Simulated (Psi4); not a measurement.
# GaH3 (SMILES [GaH3]) at HSE06/def2-TZVPPD

Aim: the vertical singlet–triplet gap of GaH3 at HSE06/def2-TZVPPD, from 2 runs. 

Program for the calculation: Psi4 1.11.

## Step 1: Starting point

The species is GaH3 (4 atoms), meant as a singlet with charge 0. SMILES: `[GaH3]`. The coordinates come from a PBE0-D4/def2-TZVP relaxation.

Bond lengths: Ga1–H2 1.568 Å, Ga1–H3 1.568 Å, Ga1–H4 1.568 Å. Angles: H2–Ga1–H3 120.0°, H2–Ga1–H4 120.0°, H3–Ga1–H4 120.0°.

## Step 2: Energy and gradient at HSE06/def2-TZVPPD

calc.py reads:

```python
import psi4

psi4.set_memory(2200000000)
psi4.set_num_threads(1)
psi4.set_output_file('output.dat', False)

mol = psi4.geometry("""
Ga     0.02532233    -0.02815692    -0.00869274
H      2.36669300     0.64968784     1.67750988
H     -1.04331779    -2.79263727    -0.01833034
H     -1.24419568     2.05734483    -1.68884824
units bohr
symmetry c1
no_reorient
no_com
""")

options = {'basis': 'def2-TZVPPD', 'puream': True, 'e_convergence': 1e-09, 'd_convergence': 1e-08, 'scf_type': 'pk', 'dft_radial_points': 99, 'dft_spherical_points': 590}
psi4.set_options(options)

e, wfn = psi4.gradient("hse06", molecule=mol, return_wfn=True)
psi4.oeprop(wfn, "WIBERG_LOWDIN_INDICES", "QUADRUPOLE", "MAYER_INDICES")
print('gradient / Eh bohr^-1')
print(e.np.round(6))
print(f'energy = {wfn.energy():.10f} Eh')
```

The run is started by

```sh
$ python calc.py
```

output.dat:

```text
[...]
  Running in c1 symmetry.
[...]
  Nuclear repulsion =   31.962558418829840
[...]
  Multiplicity = 1
[...]
  Nalpha       = 17
  Nbeta        = 17
[...]
    Number of basis functions: 105
[...]
   @RKS iter   1: -1924.22785251922573   -1.20690e+00   3.21003e-02 ADIIS/DIIS
[...]
   @RKS iter  10: -1926.35937404130641   -2.41016e-11   4.00393e-09 DIIS
[...]
    Orbital Energies [Eh]
    ---------------------
    Doubly Occupied:
       1A   -372.894890     2A    -46.035734     3A    -40.743915
       4A    -40.739105     5A    -40.739104     6A     -5.547733
       7A     -3.819816     8A     -3.807149     9A     -3.807149
      10A     -0.844350    11A     -0.838526    12A     -0.838525
      13A     -0.832051    14A     -0.832050    15A     -0.453471
      16A     -0.300993    17A     -0.300984
[...]
  @RKS Final Energy: -1926.35937404130641
   => Energetics <=
    Nuclear Repulsion Energy =             31.9625584188298397
    One-Electron Energy =               -2749.1801450135890263
    Two-Electron Energy =                 848.6378695491949884
    DFT Exchange-Correlation Energy =     -57.7796569957422292
    Empirical Dispersion Energy =           0.0000000000000000
    VV10 Nonlocal Energy =                  0.0000000000000000
    Total Energy =                      -1926.3593740413066371
[...]
  -Total Gradient:
     Atom            X                  Y                   Z
    ------   -----------------  -----------------  -----------------
       1       -0.000070575759     0.000027476954     0.000060861988
       2        0.000567173887     0.000152237807     0.000370616100
       3       -0.000227876969    -0.000648004915    -0.000025483671
       4       -0.000268238943     0.000467905240    -0.000405097188
[...]
 Multipole Moments:
 ------------------------------------------------------------------------------------
     Multipole            Electronic (a.u.)      Nuclear  (a.u.)        Total (a.u.)
 ------------------------------------------------------------------------------------
 L = 1.  Multiply by 2.5417464519 to convert [e a0] to [Debye]
 Dipole X            :         -0.8649478            0.8641718           -0.0007760
 Dipole Y            :          0.9587406           -0.9584691            0.0002715
 Dipole Z            :          0.2999699           -0.2991436            0.0008263
 Magnitude           :                                                    0.0011656
 L = 2.  Multiply by 1.3450342976 to convert [e a0^2] to [Debye ang]
 Quadrupole XX       :        -22.6254047            8.2576485          -14.3677562
 Quadrupole XY       :         -2.4406387            1.8693773           -0.5712614
[...]
```

Standard output:

```text
gradient / Eh bohr^-1
[[-7.10e-05  2.70e-05  6.10e-05]
 [ 5.67e-04  1.52e-04  3.71e-04]
 [-2.28e-04 -6.48e-04 -2.50e-05]
 [-2.68e-04  4.68e-04 -4.05e-04]]
energy = -1926.3593740413 Eh
```

Run time: 33 s. Hardware: 1 thread of Intel Xeon Platinum 8488C (Sapphire Rapids), shared host; peak memory 1.2 GiB.

## Step 3: The triplet, same level

gah3.dat reads:

```
memory 2.2 GB

molecule {
  0 3
  Ga     0.013400    -0.014900    -0.004600
  H      1.252400     0.343800     0.887700
  H     -0.552100    -1.477800    -0.009700
  H     -0.658400     1.088700    -0.893700
  symmetry c1
  no_reorient
  no_com
}

set basis def2-TZVPPD
set reference uks
set puream true
set e_convergence 1e-09
set d_convergence 1e-08
set scf_type pk
set dft_radial_points 99
set dft_spherical_points 590
set maxiter 100

e, wfn = gradient('hse06', return_wfn=True)
print_variables()
```

The run is started by

```sh
$ psi4 gah3.dat gah3.out -n 1
```

gah3.out:

```text
[...]
  Running in c1 symmetry.
[...]
  Nuclear repulsion =   31.962558411197463
[...]
  Multiplicity = 3
[...]
  Nalpha       = 18
  Nbeta        = 16
[...]
    Number of basis functions: 105
[...]
   @UKS iter   1: -1923.92953868076393   -9.08582e-01   3.25399e-02 ADIIS/DIIS
[...]
   @UKS iter  18: -1926.18417368918358   -1.81899e-12   3.38063e-09 DIIS
[...]
   @S^2 Observed:                2.005341421E+00
[...]
    Orbital Energies [Eh]
    ---------------------
    Alpha Occupied:
       1A   -372.907727     2A    -46.049123     3A    -40.755551
       4A    -40.754777     5A    -40.752888     6A     -5.561246
       7A     -3.829859     8A     -3.824429     9A     -3.821290
      10A     -0.860194    11A     -0.853846    12A     -0.851901
      13A     -0.847714    14A     -0.844634    15A     -0.522258
      16A     -0.392001    17A     -0.331460    18A     -0.140805
    Alpha Virtual:
      19A     -0.026475    20A     -0.001420    21A      0.014634
      22A      0.024417    23A      0.046002    24A      0.054002
      25A      0.064275    26A      0.082510    27A      0.100405
[...]
  @UKS Final Energy: -1926.18417368918358
   => Energetics <=
    Nuclear Repulsion Energy =             31.9625584111974632
    One-Electron Energy =               -2748.5009514919188405
    Two-Electron Energy =                 848.0737423068521821
    DFT Exchange-Correlation Energy =     -57.7195229153141582
    Empirical Dispersion Energy =           0.0000000000000000
    VV10 Nonlocal Energy =                  0.0000000000000000
    Total Energy =                      -1926.1841736891835808
[...]
 Multipole Moments:
 ------------------------------------------------------------------------------------
     Multipole            Electronic (a.u.)      Nuclear  (a.u.)        Total (a.u.)
 ------------------------------------------------------------------------------------
 L = 1.  Multiply by 2.5417464519 to convert [e a0] to [Debye]
 Dipole X            :         -0.4911222            0.8641718            0.3730496
 Dipole Y            :          1.0659582           -0.9584691            0.1074891
 Dipole Z            :          0.5664487           -0.2991436            0.2673051
 Magnitude           :                                                    0.4713512
[...]
  -Total Gradient:
     Atom            X                  Y                   Z
    ------   -----------------  -----------------  -----------------
       1        0.040917762833     0.011802957140     0.029327771718
       2       -0.018948622570    -0.005461279286    -0.013582313537
       3       -0.011404850991     0.006977779509    -0.011368216913
       4       -0.010559068948    -0.013317540143    -0.004373528760
[...]
```

Run time: 54 s. Hardware: 1 thread of Intel Xeon Platinum 8488C (Sapphire Rapids), shared host; peak memory 1.2 GiB.

## Step 4: Outcome

At HSE06/def2-TZVPPD:

| quantity | value |
| --- | --- |
| singlet: total energy | -1926.35937 Eh |
| singlet: dipole moment | 0.00 D |
| singlet: HOMO energy | -8.19 eV |
| singlet: LUMO energy | -2.22 eV |
| singlet: HOMO–LUMO gap | 5.97 eV |
| singlet: largest force on an atom | 0.036 eV/Å |
| triplet: total energy | -1926.18417 Eh |
| triplet: dipole moment | 1.20 D |
| triplet: HOMO energy (highest over α and β) | -3.83 eV |
| triplet: ⟨S²⟩ | 2.005 |
| triplet: largest force on an atom | 2.659 eV/Å |
| vertical energy of the triplet above the singlet | 4.767 eV |

In words: At this shape the triplet lies 4.77 eV (460 kJ/mol) above the singlet.
